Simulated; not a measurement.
# Alloy of ZnGa2O4 and ZnAl2O4 (2 of 4 Ga sites exchanged), 14 atoms with displaced atoms, part 2 of 3

PAW.

### Step 6. Run again with dispersion D3(BJ)

File in.yaml:

```yaml
crystal:
  lattice:
    - [0.000000, 4.100229, 4.100229]
    - [4.100229, 0.000000, 4.100229]
    - [4.100229, 4.100229, 0.000000]
  atoms:
    - { symbol: Zn, position: [0.122597, 0.118317, 0.121448] }
    - { symbol: Zn, position: [0.886580, 0.881473, 0.858319] }
    - { symbol: Al, position: [0.486612, 0.510067, 0.491605] }
    - { symbol: Al, position: [0.492211, 0.509289, 0.007683] }
    - { symbol: Ga, position: [0.486554, 0.001577, 0.514079] }
    - { symbol: Ga, position: [0.991580, 0.514336, 0.503055] }
    - { symbol: O, position: [0.262489, 0.249899, 0.263663] }
    - { symbol: O, position: [0.261200, 0.263734, 0.711159] }
    - { symbol: O, position: [0.258301, 0.709747, 0.263245] }
    - { symbol: O, position: [0.722430, 0.258348, 0.259758] }
    - { symbol: O, position: [0.730032, 0.724154, 0.299420] }
    - { symbol: O, position: [0.737670, 0.734607, 0.730594] }
    - { symbol: O, position: [0.738334, 0.282571, 0.740327] }
    - { symbol: O, position: [0.301705, 0.744180, 0.721262] }
kpoints:
  mp_grid: { grid: [2, 2, 2], shift: [0.5, 0.5, 0.5] }
hamiltonian:
  xc: pbesol
  dispersion: d3bj
scf:
  occupations: { method: fermi_dirac, width: 0.01 }
  max_iter: 60
output:
  forces: true
  eigenvalues: true
  stress: true
```

Run with:

```console
> dft run in.yaml --threads 8 --pin off --max-ram 13300MiB --runs-dir r --events-out ev --progress --plain
```

The log of the run:

```text
Pseudopotentials: kind: paw
Functional definition: PBEsol
  exchange = pbesol_x
  correlation = pbesol_c
Crystal: 14 atoms, lattice volume = 137.865 Å³
Basis set: ecut = 420 eV, 2733 PW (Γ), exchange–correlation on 80×80×80 points (8 copies of the dense FFT grid, shifted against one another)
Bands: 66, of which v1, the nominal top of the filled ones, is band 52 counted from 1 (51 counted from 0)
Symmetry: 1 space group operations
Space group: P1 (ITA 1), of the structure as read, at distance tolerance 5.2e-5 Å
k-points: 4 of 8 (time reversal used)
Non-local potential: Zn, projectors of the file, l = 0: 2, l = 1: 2, l = 2: 3, l = 3: 1
Non-local potential: Al, projectors of the file, l = 0: 2, l = 1: 2, l = 2: 1
Non-local potential: Ga, projectors of the file, l = 0: 2, l = 1: 2, l = 2: 3, l = 3: 1
Non-local potential: O, projectors of the file, l = 0: 2, l = 1: 2, l = 2: 1
PAW form: soft (Blöchl's): semilocal exchange-correlation on the pseudo side does not see the compensation charge
PAW frozen core: Zn, regenerated for the run's functional, and the local potential with it (the file was generated under x = pbe(κ = 0.804, μ = 0.2195149727645171), c = pbe(β = 0.06672455060314922))
PAW frozen core: Al, regenerated for the run's functional, and the local potential with it (the file was generated under x = pbe(κ = 0.804, μ = 0.2195149727645171), c = pbe(β = 0.06672455060314922))
PAW frozen core: Ga, regenerated for the run's functional, and the local potential with it (the file was generated under x = pbe(κ = 0.804, μ = 0.2195149727645171), c = pbe(β = 0.06672455060314922))
PAW frozen core: O, regenerated for the run's functional, and the local potential with it (the file was generated under x = pbe(κ = 0.804, μ = 0.2195149727645171), c = pbe(β = 0.06672455060314922))
PAW one-centre angular grid: Zn, 590 points (default); XC on 64 Gauss nodes
PAW one-centre angular grid: Al, 110 points (default); XC on 64 Gauss nodes
PAW one-centre angular grid: Ga, 590 points (default); XC on 64 Gauss nodes
PAW one-centre angular grid: O, 110 points (default); XC on 64 Gauss nodes
Initial density: superposition of atomic densities (neutral atoms: chi_scale 0, normalization atom), corrected by the library's trained network
Initial wavefunctions: pseudopotential atomic-orbital guess
Functional: x = pbesol(κ = 0.804, μ = 0.12345679012345678), c = pbesol(β = 0.046)
SCF iter   1: F=—  HF=-19597.065846 eV  |F-HF|=—  |Δ(HF+E_count)|=         —  Δρ=1.64e-2  dr2=2.82e-1  ethr=1.77e-3  ⟨swp⟩=6.2  Hψ=1079  notcnv=0  defer=10
preconditioner: auto → Resta (q_TF=auto, 2.603 Å⁻¹)  ε∞=4.9  [insulator: Δε(μ)=3.995 eV  Ē_g=16.229 eV  σ=0.010 eV  W_gap=1.00  n_scr=50 (ndim 8)  ℏωp=32.3 eV  f_vac=0.004  D(μ)=0.00/eV (n_scr^D=0)  ε∞_Penn≈4.9]
SCF iter   2: F=—  HF=-19596.983217 eV  |F-HF|=—  |Δ(HF+E_count)|=   8.26e-2  Δρ=2.20e-3  dr2=3.89e-3  ethr=2.71e-4  ⟨swp⟩=2.8  Hψ=525  notcnv=0  defer=23
SCF iter   3: F=—  HF=-19596.982998 eV  |F-HF|=—  |Δ(HF+E_count)|=   2.19e-4  Δρ=1.21e-3  dr2=1.29e-3  ethr=3.74e-6  ⟨swp⟩=2.0  Hψ=450  notcnv=0  defer=3
automatic band count: iteration 3 solves 61 bands in place of 66: the levels show a gap, and the empty bands left out lie too high to hold charge; the band table lists the bands solved (type scf.n_extra_bands for more)
SCF iter   4: F=—  HF=-19596.983128 eV  |F-HF|=—  |Δ(HF+E_count)|=   1.30e-4  Δρ=4.98e-4  dr2=2.27e-4  ethr=1.24e-6  ⟨swp⟩=2.0  Hψ=446  notcnv=0  defer=3
SCF iter   5: F=—  HF=-19596.983021 eV  |F-HF|=—  |Δ(HF+E_count)|=   1.07e-4  Δρ=1.15e-4  dr2=1.77e-5  ethr=2.18e-7  ⟨swp⟩=2.0  Hψ=430  notcnv=0  defer=3
SCF iter   6: F=—  HF=-19596.983034 eV  |F-HF|=—  |Δ(HF+E_count)|=   1.24e-5  Δρ=9.21e-5  dr2=7.07e-6  ethr=1.70e-8  ⟨swp⟩=2.0  Hψ=417  notcnv=0  defer=3
SCF iter   7: F=—  HF=-19596.983034 eV  |F-HF|=—  |Δ(HF+E_count)|=   5.16e-7  Δρ=1.46e-5  dr2=1.84e-7  ethr=6.80e-9  ⟨swp⟩=2.0  Hψ=417  notcnv=0  defer=3
SCF iter   8: F=-19596.983035 eV  HF=-19596.983035 eV  |F-HF|=2.43e-8  |Δ(HF+E_count)|=   1.33e-7  Δρ=8.24e-6  dr2=7.36e-8  ethr=9.62e-11  ⟨swp⟩=8.0  Hψ=958  notcnv=0
SCF 1 converged in 8 iterations: F = -19596.983035 eV  dr2 = 7.36e-8
SCF converged after 8 iterations
Free energy (F): -19596.983035 eV
Harris-Foulkes:  -19596.983035 eV  (|F-HF|=2.43e-8)
Internal energy: -19596.983035 eV  (E = F + TS)
E sigma→0 (E₀):  -19596.983035 eV
Fermi energy:    10.105127 eV
--- Per-component energies (eV) ---
  E_band       = 91.253151
  E_kinetic    = 1963.045319
  E_local      = -9955.283405  (includes V_loc(G=0)·N_el)
  E_nonlocal   = 2517.382455
  E_hartree    = 4277.923226
  E_xc         = -1072.302235
  E_vxc        = -1031.970853  (∫ρ·V_xc dr)
  E_paw        = -9639.732152  (= ΣΔE_a)
  E_vpaw       = -1957.786258  (= ΣTr[D̂ρ^β])
  E_aug_tail   = 0.019149  (compensation charges beyond the density's cutoff)
  E_ewald      = -7689.060364
  E_disp       = -2.616276  (pairwise vdW)
  E_core_change = 3.641247  (= ΣΔE_core)
  E_smearing   = -0.000000  (= −TS)
  E_closure    = -0.000000  (closes the sum)
  Σ components = -19596.983035   (vs F -19596.983035, Δ=0.00e0)
--- Forces (eV/Å), atoms counted from 1 ---
  atom   1  Zn     0.57785254     0.14972631     0.63663991
  atom   2  Zn     0.52249549     0.24159703    -0.67065212
  atom   3  Al    -0.35553233     2.13842787     0.64483068
  atom   4  Al    -2.14362293     0.27724467    -0.69588055
  atom   5  Ga    -1.16700981    -0.89258018     1.85209063
  atom   6  Ga    -1.93280208    -0.32318521    -1.69438955
  atom   7  O      0.38073447    -0.51815744     1.32645833
  atom   8  O      0.94180730     0.33543265     0.79246598
  atom   9  O     -0.53932836     0.28335356     0.94401798
  atom  10  O      1.24008353    -1.38260206    -0.33760077
  atom  11  O     -1.01705474    -1.37760070     0.83071810
  atom  12  O      2.22608778     1.29856963    -0.17897169
  atom  13  O      0.91407622    -0.63793606    -0.40989083
  atom  14  O      0.35220347     0.40772307    -3.03985224
  max |Σ_I F_I| component: 1.61e-5 eV/Å
--- Stress (GPa, compression-positive) ---
        1.407789      -2.473052      -0.584585
       -2.473052      -0.002004      -0.427268
       -0.584582      -0.427268       1.940543
  P = ⅓ Tr σ = 1.1154 GPa (11.154 kbar)
--- Band table (eV) ---
  k-point 0: bands = ["-11.1118", "-10.1111", "-9.6106", "-9.5381", "-8.9678", "-8.7723", "-8.5859", "-8.3249", "-4.4590", "-4.4389", "-4.3931", "-4.3237", "-4.2489", "-4.2137", "-4.1739", "-4.0389", "-3.9204", "-3.5819", "1.1908", "1.5023", "1.7800", "1.9912", "2.1698", "2.4717", "2.8275", "3.2424", "3.3940", "3.4994", "3.5994", "3.7151", "3.8267", "3.8687", "3.8848", "4.4673", "4.5754", "4.9284", "5.0832", "5.1247", "5.7365", "5.7787", "5.8701", "6.3926", "6.7187", "6.8681", "6.9560", "7.1450", "7.2590", "7.3372", "7.4853", "7.5914", "8.0302", "8.0563", "12.1533", "14.4416", "15.0636", "15.2629", "15.6618", "16.0861", "16.3746", "16.5366", "17.5084"]
  k-point 1: bands = ["-10.8015", "-10.3791", "-9.6337", "-9.5621", "-9.0461", "-8.8339", "-8.5690", "-8.3202", "-4.4618", "-4.4371", "-4.3926", "-4.3074", "-4.2728", "-4.2239", "-4.1796", "-4.0405", "-3.9719", "-3.5789", "1.5867", "1.8052", "2.0257", "2.3378", "2.5596", "2.9652", "3.1141", "3.2089", "3.2803", "3.5540", "3.6073", "3.7327", "3.8934", "3.9329", "4.0492", "4.2456", "4.4922", "4.6394", "4.9644", "5.1513", "5.3320", "5.4853", "5.7936", "6.0434", "6.2109", "6.2753", "6.4762", "6.8253", "6.9409", "7.0974", "7.3151", "7.5121", "7.5994", "7.9470", "13.7899", "14.6921", "15.1581", "16.3781", "16.7012", "16.8002", "17.0514", "17.7197", "18.0186"]
  k-point 2: bands = ["-10.7894", "-10.3310", "-9.7236", "-9.5406", "-9.0333", "-8.8306", "-8.5978", "-8.3371", "-4.3265", "-4.3065", "-4.2950", "-4.2648", "-4.2459", "-4.2342", "-4.1300", "-4.0869", "-4.0020", "-3.9789", "1.6189", "1.8793", "2.0024", "2.3048", "2.4073", "2.9712", "3.1503", "3.2952", "3.4263", "3.5148", "3.6394", "3.7425", "3.7812", "3.9585", "4.1137", "4.3146", "4.5644", "4.7392", "4.8561", "5.0492", "5.3194", "5.4099", "5.6870", "6.0408", "6.1363", "6.3651", "6.5666", "6.7907", "6.9100", "7.1237", "7.2649", "7.4483", "7.7075", "7.9410", "13.7732", "14.6878", "15.1532", "16.2886", "16.4617", "16.8152", "17.1323", "17.7316", "18.1247"]
  k-point 3: bands = ["-10.7712", "-10.3872", "-9.6444", "-9.5465", "-9.0585", "-8.8524", "-8.5831", "-8.3411", "-4.3267", "-4.3055", "-4.2975", "-4.2666", "-4.2450", "-4.2335", "-4.1510", "-4.0715", "-4.0313", "-3.9427", "1.7059", "1.7871", "2.1314", "2.3045", "2.3712", "2.9678", "2.9971", "3.3187", "3.3620", "3.5561", "3.6400", "3.7536", "3.8546", "3.9711", "4.0930", "4.2197", "4.5155", "4.7287", "4.8510", "5.0900", "5.2782", "5.4850", "5.7289", "6.1101", "6.2759", "6.3917", "6.6010", "6.7588", "6.8368", "7.0136", "7.2679", "7.4721", "7.6024", "7.9934", "13.7861", "14.6665", "15.2439", "16.1994", "16.4934", "16.7991", "17.1610", "17.7058", "18.0229"]
```

It took 0.6 s on 8 threads of Intel Xeon 6975P-C, shared host; peak memory 0.55 GiB.

Compared with the base run, forces by 0.001 eV/Å rms; pressure -3.11 GPa; frontier spacing 4.10 eV (base 4.10). Total energies of different functionals, charges or dispersion terms don't compare.

(Continued in part 3 of 3.)
